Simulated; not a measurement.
# TeRu: a trial structure relaxed, part 2 of 3

Aim: relax a trial structure of TeRu and see where it ends.

DFT PBE, scalar-relativistic, plane waves, PAW. The steps go on from the part before.

## Step 3: Coarse relaxation

Input file input.yaml:

```yaml
crystal:
  lattice:
    - [2.92501332, 0.0, 0.0]
    - [0.0, 2.92501332, 0.0]
    - [0.0, 0.0, 6.13622963]
  atoms:
    - { symbol: Te, position: [0.5, 0.5, 0.0] }
    - { symbol: Ru, position: [0.0, 0.0, 0.0] }
basis:
  ecutwfc: 420
kpoints:
  mp_grid: { grid: [6, 6, 4] }
hamiltonian:
  xc: pbe
scf:
  occupations: { method: gaussian, width: 0.1 }
  lower_state_search: "off"
output:
  forces: true
  stress: true
  eigenvalues: true
relax:
  adjacent_minimum: "off"
  f_tol: 0.04
  max_steps: 70
  cell: { stress_tol: 0.4 }
```

On the command line:

```console
$ dft run input.yaml --threads 1 --pin off --max-ram 2560MiB --backend cpu --events-out ev --progress --plain --runs-dir out
```

The log of the run:

```text
Warning: RAYON_NUM_THREADS=1 ignored (pool sized by the plan → 1); use --threads N
Engine: dft, aarch64-unknown-linux-gnu
Pseudopotentials: kind: paw
Pseudopotential: Te, paw, valence charge 16, recommended cutoff 420 eV (normal), Te.paw
Pseudopotential: Ru, paw, valence charge 16, recommended cutoff 420 eV (normal), Ru.paw
Functional definition: PBE
  parameter kappa = 0.804
  parameter beta = 0.06672455060314922
  exchange = pbe_x(kappa = kappa, mu = beta*pi^2/3)
  correlation = pbe_c(beta = beta)
Crystal: 2 atoms, lattice volume = 52.500 Å³
Basis set: ecut = 420 eV, 1017 PW (Γ), exchange–correlation on 40×40×90 points (8 copies of the dense FFT grid, shifted against one another)
Bands: 20, of which v1, the nominal top of the filled ones, is band 16 counted from 1 (15 counted from 0)
Symmetry: 16 space group operations
Space group: P4/mmm (ITA 123), of the structure as read, at distance tolerance 3.7e-5 Å
k-points: 30 of 144
Non-local potential: Te, projectors of the file, l = 0: 2, l = 1: 2, l = 2: 2, l = 3: 2
Non-local potential: Ru, projectors of the file, l = 0: 3, l = 1: 2, l = 2: 2, l = 3: 1
PAW form: soft (Blöchl's): semilocal exchange-correlation on the pseudo side does not see the compensation charge
PAW one-centre angular grid: Te, 590 points (default); XC on 64 Gauss nodes
PAW one-centre angular grid: Ru, 590 points (default); XC on 64 Gauss nodes
Initial density: superposition of atomic densities (neutral atoms: chi_scale 0, normalization atom), corrected by the library's trained network
Initial wavefunctions: pseudopotential atomic-orbital guess
Functional: x = pbe(κ = 0.804, μ = 0.2195149727645171), c = pbe(β = 0.06672455060314922)
SCF iter   1: F=—  HF=-12845.076329 eV  |F-HF|=—  |Δ(HF+E_count)|=         —  Δρ=2.20e-2  dr2=3.43e-1  ethr=1.77e-3  ⟨swp⟩=7.3  Hψ=3490  notcnv=0
preconditioner: auto → LDOS  [metal: Δε(μ)=0.054 eV  Ē_g=10.429 eV  σ=0.100 eV  W_gap=0.28  n_scr=16 (ndim 8)  ℏωp=19.2 eV  f_vac=0.391  D(μ)=3.11/eV (n_scr^D=38)  β→1.0]
SCF iter   2: F=—  HF=-12844.994953 eV  |F-HF|=—  |Δ(HF+E_count)|=   8.14e-2  Δρ=1.17e-2  dr2=4.83e-2  ethr=1.07e-3  ⟨swp⟩=3.0  Hψ=1486  notcnv=0  defer=3
SCF iter   3: F=—  HF=-12844.992520 eV  |F-HF|=—  |Δ(HF+E_count)|=   2.43e-3  Δρ=5.65e-3  dr2=1.92e-2  ethr=1.51e-4  ⟨swp⟩=3.0  Hψ=1196  notcnv=0  defer=3
SCF iter   4: F=—  HF=-12844.986917 eV  |F-HF|=—  |Δ(HF+E_count)|=   5.60e-3  Δρ=1.42e-3  dr2=1.16e-3  ethr=6.00e-5  ⟨swp⟩=2.1  Hψ=929  notcnv=0  defer=3
SCF iter   5: F=—  HF=-12844.986848 eV  |F-HF|=—  |Δ(HF+E_count)|=   6.96e-5  Δρ=3.41e-4  dr2=4.66e-5  ethr=3.64e-6  ⟨swp⟩=2.4  Hψ=964  notcnv=0  defer=3
SCF iter   6: F=—  HF=-12844.986834 eV  |F-HF|=—  |Δ(HF+E_count)|=   1.36e-5  Δρ=1.09e-4  dr2=3.10e-6  ethr=1.45e-7  ⟨swp⟩=2.0  Hψ=1060  notcnv=0  defer=3
SCF iter   7: F=—  HF=-12844.986837 eV  |F-HF|=—  |Δ(HF+E_count)|=   2.82e-6  Δρ=2.52e-5  dr2=3.04e-7  ethr=9.68e-9  ⟨swp⟩=2.8  Hψ=1169  notcnv=0  defer=3
SCF iter   8: F=-12844.986837 eV  HF=-12844.986837 eV  |F-HF|=1.29e-8  |Δ(HF+E_count)|=   9.48e-8  Δρ=5.11e-6  dr2=1.82e-8  ethr=3.13e-10  ⟨swp⟩=8.3  Hψ=3077  notcnv=0
SCF 1 converged in 8 iterations: F = -12844.986837 eV  dr2 = 1.82e-8
relax step   1: F+E_penalty+E_count = -12844.98683686 eV  Δ(F+E_penalty+E_count) = +0.000e0 eV  max|allowed force component| = 1.972e-31 eV/Å  Δτ_max = 0.0000 Å  P = +130.979 GPa  Ω = 52.500 Å³  (8 SCF iters, dr2 threshold 1.00e-7 eV, accepted)
Crystal: 2 atoms, lattice volume = 57.740 Å³
Basis set: ecut = 420 eV, 1173 PW (Γ), exchange–correlation on 40×40×90 points (8 copies of the dense FFT grid, shifted against one another)
Initial density: handed on by an earlier stage of this run
Initial wavefunctions: those handed on with the density
iter 1 solved again at ethr=9.67e-4 eV; its pass at ethr=3.10e-3 eV (dr2=3.09e-1 eV) is discarded
SCF iter   1: F=—  HF=-12850.148374 eV  |F-HF|=—  |Δ(HF+E_count)|=         —  Δρ=1.87e-2  dr2=3.07e-1  ethr=9.67e-4  ⟨swp⟩=1.0  Hψ=4034  notcnv=0
preconditioner: auto → LDOS  [metal: Δε(μ)=0.022 eV  Ē_g=9.408 eV  σ=0.100 eV  W_gap=0.12  n_scr=16 (ndim 8)  ℏωp=18.3 eV  f_vac=0.390  D(μ)=3.75/eV (n_scr^D=38)  β→1.0]
SCF iter   2: F=—  HF=-12850.100991 eV  |F-HF|=—  |Δ(HF+E_count)|=   4.74e-2  Δρ=8.26e-3  dr2=4.92e-2  ethr=9.60e-4  ⟨swp⟩=2.1  Hψ=833  notcnv=0
SCF iter   3: F=—  HF=-12850.097594 eV  |F-HF|=—  |Δ(HF+E_count)|=   3.40e-3  Δρ=4.55e-3  dr2=1.52e-2  ethr=1.54e-4  ⟨swp⟩=3.0  Hψ=1120  notcnv=0
SCF iter   4: F=—  HF=-12850.094965 eV  |F-HF|=—  |Δ(HF+E_count)|=   2.63e-3  Δρ=8.70e-4  dr2=4.50e-4  ethr=4.75e-5  ⟨swp⟩=2.5  Hψ=960  notcnv=0
SCF iter   5: F=—  HF=-12850.094836 eV  |F-HF|=—  |Δ(HF+E_count)|=   1.29e-4  Δρ=1.70e-4  dr2=1.90e-5  ethr=1.41e-6  ⟨swp⟩=2.0  Hψ=993  notcnv=0
SCF iter   6: F=—  HF=-12850.094740 eV  |F-HF|=—  |Δ(HF+E_count)|=   9.57e-5  Δρ=4.55e-5  dr2=1.51e-6  ethr=5.94e-8  ⟨swp⟩=2.0  Hψ=969  notcnv=0
SCF iter   7: F=-12850.094740 eV  HF=-12850.094740 eV  |F-HF|=4.18e-8  |Δ(HF+E_count)|=   3.91e-7  Δρ=1.40e-5  dr2=9.08e-8  ethr=6.25e-10  ⟨swp⟩=8.8  Hψ=3188  notcnv=0
SCF 2 converged in 7 iterations: F = -12850.094740 eV  dr2 = 9.08e-8
relax step   2: F+E_penalty+E_count = -12850.09473959 eV  Δ(F+E_penalty+E_count) = -5.108e0 eV  max|allowed force component| = 5.916e-31 eV/Å  Δτ_max = 0.0000 Å  P = +80.164 GPa  Ω = 57.740 Å³  energy of the carried Pulay correction = -3.816e-3 eV  (7 SCF iters, dr2 threshold 2.00e-7 eV, accepted)
Crystal: 2 atoms, lattice volume = 63.238 Å³
Basis set: ecut = 420 eV, 1237 PW (Γ), exchange–correlation on 40×40×90 points (8 copies of the dense FFT grid, shifted against one another)
iter 1 solved again at ethr=9.60e-4 eV; its pass at ethr=3.10e-3 eV (dr2=3.07e-1 eV) is discarded
SCF iter   1: F=—  HF=-12853.296970 eV  |F-HF|=—  |Δ(HF+E_count)|=         —  Δρ=1.62e-2  dr2=3.05e-1  ethr=9.60e-4  ⟨swp⟩=1.0  Hψ=3996  notcnv=0
preconditioner: auto → LDOS  [metal: Δε(μ)=0.023 eV  Ē_g=8.585 eV  σ=0.100 eV  W_gap=0.13  n_scr=16 (ndim 8)  ℏωp=17.5 eV  f_vac=0.388  D(μ)=3.54/eV (n_scr^D=38)  β→1.0]
SCF iter   2: F=—  HF=-12853.250833 eV  |F-HF|=—  |Δ(HF+E_count)|=   4.61e-2  Δρ=7.03e-3  dr2=4.83e-2  ethr=9.53e-4  ⟨swp⟩=2.1  Hψ=800  notcnv=0
SCF iter   3: F=—  HF=-12853.246155 eV  |F-HF|=—  |Δ(HF+E_count)|=   4.68e-3  Δρ=3.49e-3  dr2=1.03e-2  ethr=1.51e-4  ⟨swp⟩=2.1  Hψ=1014  notcnv=0
SCF iter   4: F=—  HF=-12853.244581 eV  |F-HF|=—  |Δ(HF+E_count)|=   1.57e-3  Δρ=5.73e-4  dr2=3.03e-4  ethr=3.22e-5  ⟨swp⟩=3.0  Hψ=1138  notcnv=0
SCF iter   5: F=—  HF=-12853.244525 eV  |F-HF|=—  |Δ(HF+E_count)|=   5.60e-5  Δρ=1.12e-4  dr2=7.32e-6  ethr=9.46e-7  ⟨swp⟩=2.0  Hψ=1023  notcnv=0
SCF iter   6: F=—  HF=-12853.244266 eV  |F-HF|=—  |Δ(HF+E_count)|=   2.59e-4  Δρ=3.79e-5  dr2=9.83e-7  ethr=2.29e-8  ⟨swp⟩=2.6  Hψ=1139  notcnv=0
SCF iter   7: F=-12853.244266 eV  HF=-12853.244266 eV  |F-HF|=2.47e-8  |Δ(HF+E_count)|=   1.25e-7  Δρ=1.14e-5  dr2=6.89e-8  ethr=6.25e-10  ⟨swp⟩=7.8  Hψ=3044  notcnv=0
SCF 3 converged in 7 iterations: F = -12853.244266 eV  dr2 = 6.89e-8
relax step   3: F+E_penalty+E_count = -12853.24426588 eV  Δ(F+E_penalty+E_count) = -3.150e0 eV  max|allowed force component| = 3.550e-30 eV/Å  Δτ_max = 0.0000 Å  P = +45.268 GPa  Ω = 63.238 Å³  energy of the carried Pulay correction = -7.510e-3 eV  (7 SCF iters, dr2 threshold 2.00e-7 eV, accepted)
[... from here on, the SCF cycles and remarks between the steps are left out ...]
relax step   4: F+E_penalty+E_count = -12855.05062028 eV  Δ(F+E_penalty+E_count) = -1.806e0 eV  max|allowed force component| = 6.903e-31 eV/Å  Δτ_max = 0.0000 Å  P = +23.204 GPa  Ω = 68.951 Å³  energy of the carried Pulay correction = -1.107e-2 eV  (8 SCF iters, dr2 threshold 2.00e-7 eV, accepted)
relax step   5: F+E_penalty+E_count = -12855.91027575 eV  Δ(F+E_penalty+E_count) = -8.597e-1 eV  max|allowed force component| = 1.541e-30 eV/Å  Δτ_max = 0.0000 Å  P = +7.696 GPa  Ω = 72.857 Å³  energy of the carried Pulay correction = -1.402e-2 eV  (7 SCF iters, dr2 threshold 2.00e-7 eV, accepted)
relax step   6: F+E_penalty+E_count = -12856.03989512 eV  Δ(F+E_penalty+E_count) = -1.296e-1 eV  max|allowed force component| = 8.579e-30 eV/Å  Δτ_max = 0.0000 Å  P = +3.825 GPa  Ω = 71.073 Å³  energy of the carried Pulay correction = -1.409e-2 eV  (7 SCF iters, dr2 threshold 2.00e-7 eV, accepted)
relax step   7: F+E_penalty+E_count = -12856.10170161 eV  Δ(F+E_penalty+E_count) = -6.181e-2 eV  max|allowed force component| = 5.916e-31 eV/Å  Δτ_max = 0.0000 Å  P = +0.154 GPa  Ω = 69.074 Å³  energy of the carried Pulay correction = -1.398e-2 eV  (8 SCF iters, dr2 threshold 2.00e-7 eV, accepted)
relax step   8: F+E_penalty+E_count = -12856.13520181 eV  Δ(F+E_penalty+E_count) = -3.350e-2 eV  max|allowed force component| = 2.051e-29 eV/Å  Δτ_max = 0.0000 Å  P = -1.269 GPa  Ω = 65.855 Å³  energy of the carried Pulay correction = -1.304e-2 eV  (7 SCF iters, dr2 threshold 2.00e-7 eV, accepted)
relax step   9: F+E_penalty+E_count = -12856.18320772 eV  Δ(F+E_penalty+E_count) = -4.801e-2 eV  max|allowed force component| = 0.000e0 eV/Å  Δτ_max = 0.0000 Å  P = -1.874 GPa  Ω = 62.268 Å³  energy of the carried Pulay correction = -1.172e-2 eV  (7 SCF iters, dr2 threshold 2.00e-7 eV, accepted)
relax step  10: F+E_penalty+E_count = -12856.25802689 eV  Δ(F+E_penalty+E_count) = -7.482e-2 eV  max|allowed force component| = 3.353e-30 eV/Å  Δτ_max = 0.0000 Å  P = -2.289 GPa  Ω = 58.442 Å³  energy of the carried Pulay correction = -1.011e-2 eV  (7 SCF iters, dr2 threshold 2.00e-7 eV, accepted)
relax step  11: F+E_penalty+E_count = -12856.36835359 eV  Δ(F+E_penalty+E_count) = -1.103e-1 eV  max|allowed force component| = 1.775e-30 eV/Å  Δτ_max = 0.0000 Å  P = -2.779 GPa  Ω = 54.575 Å³  energy of the carried Pulay correction = -8.296e-3 eV  (7 SCF iters, dr2 threshold 2.00e-7 eV, accepted)
relax step  12: F+E_penalty+E_count = -12856.53331211 eV  Δ(F+E_penalty+E_count) = -1.650e-1 eV  max|allowed force component| = 5.325e-30 eV/Å  Δτ_max = 0.0000 Å  P = -3.535 GPa  Ω = 50.716 Å³  energy of the carried Pulay correction = -6.284e-3 eV  (6 SCF iters, dr2 threshold 2.00e-7 eV, accepted)
relax step  13: F+E_penalty+E_count = -12856.72946910 eV  Δ(F+E_penalty+E_count) = -1.962e-1 eV  max|allowed force component| = 1.972e-30 eV/Å  Δτ_max = 0.0000 Å  P = -3.740 GPa  Ω = 46.851 Å³  energy of the carried Pulay correction = -4.046e-3 eV  (6 SCF iters, dr2 threshold 2.00e-7 eV, accepted)
relax step  14: F+E_penalty+E_count = -12856.91139967 eV  Δ(F+E_penalty+E_count) = -1.819e-1 eV  max|allowed force component| = 5.916e-30 eV/Å  Δτ_max = 0.0000 Å  P = -1.808 GPa  Ω = 42.839 Å³  energy of the carried Pulay correction = -1.418e-3 eV  (6 SCF iters, dr2 threshold 2.00e-7 eV, accepted)
relax step  15: F+E_penalty+E_count = -12856.88588595 eV  Δ(F+E_penalty+E_count) = +2.551e-2 eV  max|allowed force component| = 1.972e-30 eV/Å  Δτ_max = 0.0000 Å  P = +5.183 GPa  Ω = 38.903 Å³  energy of the carried Pulay correction = +1.395e-3 eV  (6 SCF iters, dr2 threshold 2.00e-7 eV, rejected (line search))
relax step  16: F+E_penalty+E_count = -12856.94417802 eV  Δ(F+E_penalty+E_count) = -3.278e-2 eV  max|allowed force component| = 2.445e-29 eV/Å  Δτ_max = 0.0000 Å  P = -1.104 GPa  Ω = 41.607 Å³  energy of the carried Pulay correction = -6.084e-4 eV  (8 SCF iters, accepted)
relax step  17: F+E_penalty+E_count = -12856.94771154 eV  Δ(F+E_penalty+E_count) = -3.534e-3 eV  max|allowed force component| = 6.311e-30 eV/Å  Δτ_max = 0.0000 Å  P = +0.051 GPa  Ω = 41.037 Å³  energy of the carried Pulay correction = -1.820e-4 eV  (6 SCF iters, dr2 threshold 2.00e-7 eV, accepted)
relax step  18: F+E_penalty+E_count = -12857.14263377 eV  Δ(F+E_penalty+E_count) = -1.949e-1 eV  max|allowed force component| = 5.128e-30 eV/Å  Δτ_max = 0.0000 Å  P = +6.662 GPa  Ω = 41.037 Å³  stress off target by 1.00e1 GPa  SCF on the basis re-selected at this cell (its energy is not comparable with the rows above)  (7 SCF iters)
relax step  19: F+E_penalty+E_count = -12857.19345494 eV  Δ(F+E_penalty+E_count) = -5.082e-2 eV  max|allowed force component| = 3.944e-31 eV/Å  Δτ_max = 0.0000 Å  P = +2.496 GPa  Ω = 42.029 Å³  energy of the carried Pulay correction = -3.102e-4 eV  (6 SCF iters, dr2 threshold 2.00e-7 eV, accepted)
relax step  20: F+E_penalty+E_count = -12857.20701281 eV  Δ(F+E_penalty+E_count) = -1.356e-2 eV  max|allowed force component| = 1.972e-31 eV/Å  Δτ_max = 0.0000 Å  P = -0.377 GPa  Ω = 42.782 Å³  energy of the carried Pulay correction = -5.486e-4 eV  (6 SCF iters, dr2 threshold 2.00e-7 eV, accepted)
relax step  21: F+E_penalty+E_count = -12857.20746648 eV  Δ(F+E_penalty+E_count) = -4.537e-4 eV  max|allowed force component| = 8.382e-30 eV/Å  Δτ_max = 0.0000 Å  P = +0.050 GPa  Ω = 42.546 Å³  energy of the carried Pulay correction = -4.881e-4 eV  (6 SCF iters, dr2 threshold 2.00e-7 eV, accepted)
iter 1 solved again at ethr=1.14e-7 eV; its pass at ethr=3.10e-3 eV (dr2=3.66e-5 eV) is discarded
SCF iter   1: F=—  HF=-12857.207602 eV  |F-HF|=—  |Δ(HF+E_count)|=         —  Δρ=3.45e-4  dr2=1.48e-6  ethr=1.14e-7  ⟨swp⟩=3.5  Hψ=4563  notcnv=0
preconditioner: auto → Kerker (q_TF=auto, 2.602 Å⁻¹)  [metal: Δε(μ)=0.035 eV  Ē_g=7.578 eV  σ=0.100 eV  W_gap=0.19  n_scr=10 (ndim 8)  ℏωp=21.3 eV  f_vac=0.000  D(μ)=3.98/eV (n_scr^D=46)]
SCF iter   2: F=—  HF=-12857.207803 eV  |F-HF|=—  |Δ(HF+E_count)|=   2.01e-4  Δρ=1.75e-4  dr2=3.68e-7  ethr=4.62e-9  ⟨swp⟩=2.0  Hψ=793  notcnv=0
SCF iter   3: F=—  HF=-12857.207869 eV  |F-HF|=—  |Δ(HF+E_count)|=   6.58e-5  Δρ=9.38e-6  dr2=3.53e-9  ethr=1.15e-9  ⟨swp⟩=1.8  Hψ=938  notcnv=0
iter 4 did not close the SCF: its close was put off for the readings that it lacked (scf_convergence_deferred on its scf_iter line)
SCF iter   4: F=-12857.207869 eV  HF=-12857.207869 eV  |F-HF|=4.75e-10  |Δ(HF+E_count)|=   1.60e-7  Δρ=1.10e-6  dr2=1.92e-10  ethr=1.10e-11  ⟨swp⟩=2.3  Hψ=865  notcnv=0
iter 5 did not close the SCF: its close was put off for the readings that it lacked (scf_convergence_deferred on its scf_iter line)
SCF iter   5: F=-12857.207869 eV  HF=-12857.207869 eV  |F-HF|=6.18e-11  |Δ(HF+E_count)|=  4.93e-10  Δρ=3.31e-7  dr2=2.37e-11  ethr=1.00e-12  ⟨swp⟩=1.1  Hψ=604  notcnv=0
SCF iter   6: F=-12857.207869 eV  HF=-12857.207869 eV  |F-HF|=1.82e-12  |Δ(HF+E_count)|=  7.09e-11  Δρ=5.55e-8  dr2=1.33e-12  ethr=1.00e-12  ⟨swp⟩=2.9  Hψ=1982  notcnv=0
SCF 22 converged in 6 iterations: F = -12857.207869 eV  dr2 = 1.33e-12
relax step  22: F+E_penalty+E_count = -12857.20786932 eV  Δ(F+E_penalty+E_count) = -4.028e-4 eV  max|allowed force component| = 4.733e-30 eV/Å  Δτ_max = 0.0000 Å  P = +0.039 GPa  Ω = 42.546 Å³  stress off target by 1.66e-1 GPa  SCF on the basis re-selected at this cell (its energy is not comparable with the rows above)  (6 SCF iters)
basis re-selected at this cell: Δ(F+E_penalty+E_count) = -4.028e-4 eV, ΔP = -0.011 GPa vs the last step (what re-selecting the basis moved, of the pressure what is left beyond the Pulay correction that the steps carried, after the strain that the cell walked since its last selection, with what the two solves' SCF thresholds leave and, on support functions, any second-order correction that the steps lacked; it is no measure of the basis error at this ecutwfc). This SCF's stress stands 1.66e-1 GPa from its target on what of the cell is left free (relax.cell.stress_tol is 4.00e-1 GPa) and its largest allowed force component is 4.73e-30 eV/Å (relax.f_tol is 4.00e-2 eV/Å): within both
SCF converged after 6 iterations
Free energy (F): -12857.207869 eV
Harris-Foulkes:  -12857.207869 eV  (|F-HF|=1.82e-12)
Internal energy: -12857.187958 eV  (E = F + TS)
E sigma→0 (E₀):  -12857.197914 eV
Entropy (-TS):   -0.019911 eV (-9.956 meV/atom)
Fermi energy:    14.769130 eV
--- Per-component energies (eV) ---
  E_band       = -350.331030
  E_kinetic    = 698.560858
  E_local      = -2673.752372  (includes V_loc(G=0)·N_el)
  E_nonlocal   = 37.329580
  E_hartree    = 1267.841038
  E_xc         = -314.151438
  E_vxc        = -342.500744  (∫ρ·V_xc dr)
  E_paw        = -8125.827564  (= ΣΔE_a)
  E_vpaw       = -605.650015  (= ΣTr[D̂ρ^β])
  E_aug_tail   = -0.000358  (compensation charges beyond the density's cutoff)
  E_ewald      = -3747.187704
  E_smearing   = -0.019911  (= −TS)
  E_closure    = -0.000000  (closes the sum)
  Σ components = -12857.207869   (vs F -12857.207869, Δ=0.00e0)
--- Forces (eV/Å), atoms counted from 1 ---
  atom   1  Te     0.00000000     0.00000000     0.00000000
  atom   2  Ru    -0.00000000    -0.00000000     0.00000000
  max |Σ_I F_I| component: 4.73e-30 eV/Å
--- Stress (GPa, compression-positive) ---
       -0.023956       0.000000      -0.000000
        0.000000      -0.023956      -0.000000
       -0.000000      -0.000000       0.165913
  P = ⅓ Tr σ = 0.0393 GPa (0.393 kbar)
--- Band table (eV; the first three rows and the last of 30) ---
  k-point 0: bands = ["-57.0278", "-27.1782", "-27.1782", "-26.8198", "-22.8456", "-22.7265", "-22.7265", "-22.6911", "-22.6647", "1.0173", "11.8872", "12.3467", "12.8407", "12.8407", "13.1054", "14.8308", "14.8308", "17.0911", "17.2266", "23.1240"]
  k-point 1: bands = ["-57.0224", "-27.1715", "-27.1715", "-26.8931", "-22.7961", "-22.7401", "-22.7401", "-22.6899", "-22.6633", "1.8348", "11.4170", "12.1688", "13.2173", "13.2173", "13.2205", "14.4689", "14.4689", "14.9203", "17.9428", "23.0862"]
  k-point 2: bands = ["-57.0171", "-27.1648", "-27.1648", "-26.9657", "-22.7538", "-22.7538", "-22.7464", "-22.6887", "-22.6620", "3.1228", "8.6260", "12.4835", "13.2968", "13.2968", "13.3404", "14.5918", "14.5918", "16.0291", "19.9240", "22.2098"]
  k-point 29: bands = ["-57.0159", "-27.1809", "-27.1809", "-26.9626", "-22.7564", "-22.7564", "-22.7418", "-22.6892", "-22.6456", "4.2071", "10.0814", "11.7501", "11.7501", "12.2408", "12.2408", "14.5317", "14.7994", "15.7868", "18.9226", "20.5074"]
--- Relaxed structure (20 steps of the walk, 19 accepted, 2 SCFs on fresh bases) ---
  F+E_penalty+E_count = -12857.20786932 eV   max|allowed force component| = 4.733e-30 eV/Å   (the final SCF, on the basis selected at the relaxed cell)
  cell:  # Å, volume = 42.5459 Å³
    - [3.7328812634846145, -1.4668549910719217e-33, 0.0]
    - [-1.4668549910719217e-33, 3.732881263484614, 0.0]
    - [0.0, 0.0, 3.0532986012789736]
  atoms:
    - { symbol: Te, position: [0.49999999999999994, 0.5, 0.0] }
    - { symbol: Ru, position: [2.806778250084693e-37, 4.115490904161628e-36, 0.0] }
```

Run time: 45 s. Hardware: 1 thread of Arm Neoverse V1, shared host; peak memory 0.34 GiB.

Relaxation path:

| step | energy from step 1 (eV/cell) | largest force component (eV/Å) | pressure (GPa) | volume (Å³) |
| --- | --- | --- | --- | --- |
| 1 | 0.0000 | 0.0000 | 130.98 | 52.50 |
| 2 | -5.1079 | 0.0000 | 80.16 | 57.74 |
| 3 | -8.2574 | 0.0000 | 45.27 | 63.24 |
| 4 | -10.0638 | 0.0000 | 23.20 | 68.95 |
| 5 | -10.9234 | 0.0000 | 7.70 | 72.86 |
| 6 | -11.0531 | 0.0000 | 3.83 | 71.07 |
| 7 | -11.1149 | 0.0000 | 0.15 | 69.07 |
| 8 | -11.1484 | 0.0000 | -1.27 | 65.86 |
| 9 | -11.1964 | 0.0000 | -1.87 | 62.27 |
| 10 | -11.2712 | 0.0000 | -2.29 | 58.44 |
| 11 | -11.3815 | 0.0000 | -2.78 | 54.58 |
| 12 | -11.5465 | 0.0000 | -3.53 | 50.72 |
| 13 | -11.7426 | 0.0000 | -3.74 | 46.85 |
| 14 | -11.9246 | 0.0000 | -1.81 | 42.84 |
| 15 | -11.8990 | 0.0000 | 5.18 | 38.90 |
| 16 | -11.9573 | 0.0000 | -1.10 | 41.61 |
| 17 | -11.9609 | 0.0000 | 0.05 | 41.04 |
| 18 | -12.1558 | 0.0000 | 6.66 | 41.04 |
| 19 | -12.2066 | 0.0000 | 2.50 | 42.03 |
| 20 | -12.2202 | 0.0000 | -0.38 | 42.78 |
| 21 | -12.2206 | 0.0000 | 0.05 | 42.55 |
| 22 | -12.2210 | 0.0000 | 0.04 | 42.55 |

Step 1 is the start. Steps 18, 22 each repeat the geometry before them on a plane-wave basis chosen anew, so the energy can jump there without any move. Step 15 was tried and not accepted.

|  | before | after | change |
| --- | --- | --- | --- |
| a (Å) | 2.925 | 3.733 | +27.6 % |
| b (Å) | 2.925 | 3.733 | +27.6 % |
| c (Å) | 6.136 | 3.053 | -50.2 % |
| volume (Å³/atom) | 26.25 | 21.27 | -19.0 % |
| shortest distance (Å) | 2.068 | 2.640 | +27.6 % |
| space group (0.01 Å) | P4/mmm | P4/mmm | same |

Forces and stress were held to the start's 16 operations: a distortion of lower symmetry was not tested.

(Part 2 of 3 ends here.)
